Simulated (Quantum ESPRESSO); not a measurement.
**CuF3: phonons with PBE**

CuF3:

```xyz
4
Lattice="3.7648 0.0000 0.0000 0.0000 3.7648 0.0000 0.0000 0.0000 3.7648" Properties=species:S:1:pos:R:3 pbc="T T T"
Cu    0.0000    0.0000    0.0000
F     1.8824    0.0000    0.0000
F     0.0000    0.0000    1.8824
F     0.0000    1.8824    0.0000
```

The cell comes from a database or a generator and needn't be the stable form of this composition.

* Program: Quantum ESPRESSO 7.5
* Task: phonons
* Functional: PBE
* Potentials or basis: SG15 PBE 1.2
* Cutoff: 1197 eV
* Density cutoff: 4789 eV
* k mesh: 4 × 4 × 4, shifted
* Occupations: fermi-dirac, width 0.05 eV
* Spin: no spin polarisation
* Mixing beta: 0.5
* Most SCF iterations: 120
* SCF threshold: 8e-10 Ry

```
Pressure after relaxing       : 1.6 GPa
Band gap on the k mesh        : none (metal or under the smearing width)
Highest phonon frequency at Γ : 555 cm⁻¹
```

Levels at points of the mesh, in eV from the Fermi level:
```csv
k point,band 17,band 18,band 19,band 20,band 21,band 22,band 23,band 24
"(0.12, 0.12, 0.12)",-1.06,-0.98,-0.98,-0.66,-0.66,7.93,12.29,16.06
```

Phonon frequencies in cm⁻¹ (negative: imaginary):
```
              q point                                   frequencies
(0.000, 0.000, 0.000)  22 22 22 146 146 146 201 201 201 555 555 555
```

Optical modes at Γ, degenerate ones joined:
```
cm⁻¹  components  symmetry  active in
 146           3       T2u     silent
 198           3       T1u         IR
 557           3       T1u         IR
```

Run time: 5.6 min on 1 thread of Arm Neoverse V2, with other jobs on the host, peak memory 0.1 GiB.

Caveat: the k mesh is coarse (spacing up to 0.42 Å⁻¹), so the values aren't converged; the mesh is thin for the phonons of a metal; the run has no spin polarisation; semilocal functionals often make such compounds metallic where correlation or magnetic order opens a gap, which also shifts bond lengths. With open d or f shells a metallic result of PBE can be an artefact of self-interaction; +U or a hybrid may open a gap.
